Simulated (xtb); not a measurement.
# C3H10AsB (SMILES CCCB[AsH2]) at GFN-FF

Aim: the energy change on altering one bond length of C3H10AsB at GFN-FF, from 2 runs. 

Program for the calculation: xtb 6.7.1.

12 further runs of the same task are left out: 12 set aside as unsound or not needed.

**1. The molecule**

The species is C3H10AsB (15 atoms), meant as a singlet with charge 0. As SMILES, `CCCB[AsH2]`. Geometry: a GFN2-xTB relaxation, a rough one for these elements and not checked as a minimum. This is one conformer, not always the lowest.

Bond lengths: C1–C2 1.524 Å, C2–C3 1.534 Å, C3–B4 1.577 Å, B4–As5 1.997 Å, C1–H6 1.088 Å, C1–H7 1.089 Å, C1–H8 1.089 Å, C2–H9 1.093 Å, C2–H10 1.092 Å, C3–H11 1.096 Å, C3–H12 1.098 Å, B4–H13 1.176 Å, As5–H14 1.501 Å, As5–H15 1.501 Å. Some angles: C1–C2–C3 110.8°, C2–C3–B4 114.2°, C3–B4–As5 122.4°, C1–C2–H9 109.3°, C1–C2–H10 109.4°, C3–C2–H9 110.1°, C3–C2–H10 109.5°, C2–C1–H6 110.9°, C2–C1–H7 110.2°, C2–C1–H8 110.5°.

**2. Energy and gradient at GFN-FF**

The input, xcontrol:

```
$chrg 0
$spin 0
$end
```

The input, coord:

```
$coord
     -1.113747886071      1.534627688547      2.753217580012  c
      1.027992114535     -0.378077505754      2.533518020763  c
      0.863151304684     -1.821299141653      0.024585336881  c
      1.250601852016     -0.122038513128     -2.391883047723  b
     -0.746082771264     -0.623723004694     -5.555133402256  as
     -1.015028593320      2.546179185798      4.540577240467  h
     -1.005315401040      2.900975265697      1.217777309231  h
     -2.936955651110      0.587912694632      2.644898478549  h
      0.928195677894     -1.698769299732      4.119489568117  h
      2.838633200845      0.606148551735      2.645219731990  h
     -0.913833759347     -2.884553545674      0.000453534270  h
      2.378484889499     -3.238574837861      0.004044013907  h
      2.912181341616      1.353913179249     -2.360759258450  h
     -3.245340057387     -0.909355108431     -4.242888684055  h
     -1.222936261552      2.146653288530     -5.933154216226  h
$end
```

On the command line:

```console
$ xtb coord --gfnff --grad --input xcontrol > coord.out
```

Output:

```text
* xtb version 6.7.1
[...]
         ::                     SUMMARY                     ::
         :::::::::::::::::::::::::::::::::::::::::::::::::::::
         :: total energy              -1.798871454672 Eh    ::
         :: gradient norm              0.030971198681 Eh/a0 ::
         ::.................................................::
         :: bond energy               -1.882216355769 Eh    ::
         :: angle energy               0.003211993676 Eh    ::
         :: torsion energy             0.000713405879 Eh    ::
         :: repulsion energy           0.093490006702 Eh    ::
         :: electrostat energy        -0.005928479948 Eh    ::
         :: dispersion energy         -0.007839289774 Eh    ::
         :: HB energy                  0.000000000000 Eh    ::
         :: XB energy                  0.000000000000 Eh    ::
         :: bonded atm energy         -0.000302735438 Eh    ::
         :: external energy            0.000000000000 Eh    ::
         :: add. restraining           0.000000000000 Eh    ::
         :: total charge              -0.000000000000 e     ::
[...]
molecular dipole:
                 x           y           z       tot (Debye)
 q only:       -0.036      -0.033      -0.097       0.276
           -------------------------------------------------
          | TOTAL ENERGY               -1.798871454672 Eh   |
          | GRADIENT NORM               0.030971198681 Eh/α |
           -------------------------------------------------
########################################################################
[WARNING] Runtime exception occurred
-1- gfnff_setup: Could not read topology file.
########################################################################
[...]
```

Standard error:

```text
normal termination of xtb
```

It took 0.031 s on 1 thread of Intel Xeon Platinum 8488C (Sapphire Rapids), shared host.

**3. The distorted shape at the same level**

The input, geom.xyz:

```xyz
15

C     -0.551521     0.592200     1.486944
C      0.581839    -0.419960     1.370684
C      0.494609    -1.183680     0.043014
B      0.699639    -0.284470    -1.235726
As    -0.356961    -0.549950    -2.909646
H     -0.499281     1.127490     2.432774
H     -0.494141     1.315240     0.674424
H     -1.516321     0.091220     1.429624
H      0.529029    -1.118840     2.209944
H      1.539989     0.100870     1.429794
H     -0.445731    -1.746330     0.030244
H      1.296489    -1.933670     0.032144
H      1.578909     0.496570    -1.219256
H     -1.679511    -0.701100    -2.215236
H     -0.647150     1.135960    -3.139690
```

On the command line:

```console
$ xtb geom.xyz -u 0 --grad --gfnff | tee run.log
```

Output:

```text
* xtb version 6.7.1
[...]
         ::                     SUMMARY                     ::
         :::::::::::::::::::::::::::::::::::::::::::::::::::::
         :: total energy              -1.787507784589 Eh    ::
         :: gradient norm              0.072717126712 Eh/a0 ::
         ::.................................................::
         :: bond energy               -1.867058062255 Eh    ::
         :: angle energy               0.002727168001 Eh    ::
         :: torsion energy             0.000699586540 Eh    ::
         :: repulsion energy           0.090202737957 Eh    ::
         :: electrostat energy        -0.005947135008 Eh    ::
         :: dispersion energy         -0.007830409655 Eh    ::
         :: HB energy                  0.000000000000 Eh    ::
         :: XB energy                  0.000000000000 Eh    ::
         :: bonded atm energy         -0.000301670169 Eh    ::
         :: external energy            0.000000000000 Eh    ::
         :: add. restraining           0.000000000000 Eh    ::
         :: total charge              -0.000000000000 e     ::
[...]
molecular dipole:
                 x           y           z       tot (Debye)
 q only:       -0.037      -0.031      -0.102       0.288
           -------------------------------------------------
          | TOTAL ENERGY               -1.787507784589 Eh   |
          | GRADIENT NORM               0.072717126712 Eh/α |
           -------------------------------------------------
########################################################################
[WARNING] Runtime exception occurred
-1- gfnff_setup: Could not read topology file.
########################################################################
[...]
```

Standard error:

```text
normal termination of xtb
```

Wall time 0.032 s (1 thread of Intel Xeon Platinum 8488C (Sapphire Rapids), shared host).

**4. Summary of results**

Level: GFN-FF.

| quantity | value |
| --- | --- |
| first shape: steric energy (arbitrary zero) | -1.79887 Eh |
| first shape: dipole moment (from atomic charges) | 0.28 D |
| first shape: dispersion energy | -20.58 kJ/mol |
| first shape: largest force on an atom | 0.858 eV/Å |
| distorted shape: steric energy (arbitrary zero) | -1.78751 Eh |
| distorted shape: dipole moment (from atomic charges) | 0.29 D |
| distorted shape: dispersion energy | -20.56 kJ/mol |
| distorted shape: largest force on an atom | 2.510 eV/Å |
| energy change with the As5–H15 bond stretched from 1.501 to 1.726 Å | 0.309 eV |

**Reading.** With the As5–H15 bond stretched from 1.501 to 1.726 Å the energy rises by 0.31 eV (29.8 kJ/mol). The first shape isn't relaxed at this level, so the change isn't measured from a minimum. The largest force (first shape) is 0.86 eV/Å: the shape isn't a stationary point for this species at this level.
